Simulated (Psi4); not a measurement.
# A Psi4 job on [GeH3]− (SMILES [H][Ge-]([H])[H])

Aim: energy and one-electron properties of [GeH3]−.

The calculation is run with Psi4 1.11.

## (1) The system as given

[GeH3]−: 4 atoms, total charge -1, spin state singlet. SMILES: `[H][Ge-]([H])[H]`. Geometry: a GFN2-xTB relaxation, a rough one for these elements and not checked as a minimum.

Bond lengths: Ge1–H2 1.752 Å, Ge1–H3 1.754 Å, Ge1–H4 1.756 Å. Angles: H2–Ge1–H3 89.1°, H2–Ge1–H4 89.3°, H3–Ge1–H4 89.6°.

## (2) The job

geh3.xyz reads:

```xyz
4
GeH3
Ge    -0.007520     0.005800     0.768010
H      1.421950    -0.031460    -0.244430
H     -0.677460     1.249470    -0.271720
H     -0.736970    -1.223820    -0.251850
```

calc.py reads:

```python
import psi4

psi4.set_memory(1600000000)
psi4.set_num_threads(1)
psi4.set_output_file('psi4.out', False)

with open('geh3.xyz') as f:
    atoms = ''.join(f.readlines()[2:])
m = psi4.geometry('-1 1\n' + atoms + '')

psi4.set_options({
    'reference': 'rhf',
    'cc_type': 'conv',
    'df_scf_guess': False,
    'qc_module': 'fnocc',
    'df_basis_mp2': 'def2-tzvp-ri',
})

e_tot, wfn = psi4.energy('olccd/def2-SVP', return_wfn=True)
psi4.oeprop(wfn, 'WIBERG_LOWDIN_INDICES', 'DIPOLE', 'MULTIPOLE(3)', 'ESP_AT_NUCLEI', title='OLCCD')
print(f'olccd/def2-SVP energy: {e_tot:.10f} Eh')
```

The run is started by

```sh
$ python calc.py
```

psi4.out:

```text
Psi4 1.11 release
```

On the terminal:

```text
Traceback (most recent call last):
psi4.driver.p4util.exceptions.ManagedMethodError: Method=olccd is not available for target derivative level (dertype=0) under conditions CC_TYPE=CONV, REFERENCE=RHF, FREEZE_CORE=FALSE, QC_MODULE=FNOCC. See

During handling of the above exception, another exception occurred:

Traceback (most recent call last):
psi4.driver.p4util.exceptions.ManagedMethodError: Method=olccd is not available for target derivative level (dertype=0) under conditions CC_TYPE=CONV, REFERENCE=RHF, FREEZE_CORE=FALSE, QC_MODULE=FNOCC. See

During handling of the above exception, another exception occurred:

Traceback (most recent call last):
  File "calc.py", line 19, in <module>
    e_tot, wfn = psi4.energy('olccd/def2-SVP', return_wfn=True)
psi4.driver.p4util.exceptions.MissingMethodError: Method=olccd is not available for any derivative level under conditions CC_TYPE=CONV, REFERENCE=RHF, FREEZE_CORE=FALSE, QC_MODULE=FNOCC. See Or did you mean? lccd ccd bccd lccsd
```

Wall time 1.2 s (1 thread of Intel Xeon Platinum 8488C (Sapphire Rapids), shared host); peak memory 0.13 GiB.

## (3) What went wrong

The program refused the input.

The telling line is `psi4.driver.p4util.exceptions.ManagedMethodError: Method=olccd is not available for target derivative level`. As typed, the program can't run this.
